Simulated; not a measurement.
CH6AsBS, SMILES CSB[AsH2]: vertical energies of changing the electron count, run with the Python package of the program (0.2.0).

The script reads `ch6asbs.xyz`:
```text
10

C    -1.51890    0.30910   -0.32930
S    -0.68060    0.89500    1.17590
B     0.66740   -0.42290    1.10110
As    2.38830   -0.07510    0.06220
H    -0.83470    0.37500   -1.20150
H    -1.86070   -0.73900   -0.19640
H    -2.40330    0.95040   -0.52170
H     0.50450   -1.46210    1.63790
H     1.79880    1.19560   -0.63310
H     1.93900   -1.02580   -1.09500
```

The script, `ch6asbs_ip.py`:
```python
"""Vertical ionisation energy and electron affinity of CH6AsBS."""

import dft as az


def energy_of(molecule, charge=0, unpaired=0):
    calc = molecule.calculation().basis(gaussian="def2-SVPD").functional("r2SCAN")
    if charge:
        calc = calc.charge(charge)
    if unpaired:
        calc = calc.spin("collinear", total=unpaired)
    return calc.run().report["free_energy_ev"]


def main() -> None:
    mol = az.Crystal.molecule_from_extxyz("ch6asbs.xyz")

    # delta-SCF style differences, no relaxation
    parent = energy_of(mol, 0, 0)
    cation = energy_of(mol, 1, 1)
    print(f"E(N)   = {parent:.5f} eV")
    print(f"E(N-1) = {cation:.5f} eV  (1 unpaired)")
    print(f"vertical ionisation energy {cation - parent:.3f} eV")
    anion = energy_of(mol, -1, 1)
    print(f"E(N+1) = {anion:.5f} eV  (1 unpaired)")
    print(f"vertical electron affinity {parent - anion:.3f} eV" + ("" if anion < parent else " (unbound in this basis)"))
    print(f"fundamental gap IP - EA = {cation + anion - 2 * parent:.3f} eV")


if __name__ == "__main__":
    main()
```

What does it cost to change the electron count at this fixed geometry?

At this unrelaxed geometry removing an electron costs 8.19 eV and adding one releases 0.88 eV.

The run itself:

```console
$ python ch6asbs_ip.py
E(N)   = -73473.33687 eV
E(N-1) = -73465.14350 eV  (1 unpaired)
vertical ionisation energy 8.193 eV
E(N+1) = -73474.21686 eV  (1 unpaired)
vertical electron affinity 0.880 eV
fundamental gap IP - EA = 7.313 eV
```

Caveats:
- The settings weren't tested for convergence.
- The geometry is a force-field or estimated start, not a minimum of this method, and the basis set is short of its limit. All parts are taken at fixed geometry, without zero-point energy. At an unrelaxed start these energies can be a whole eV from those at the minimum, and a small affinity can change sign.
- Hardware and time: 31 s on 1 thread of Intel(R) Xeon(R) 6975P-C (Granite Rapids), with other jobs on the host, peak memory 0.36 GiB.

(Lines on the test bed's own set-up are left out of the output.)
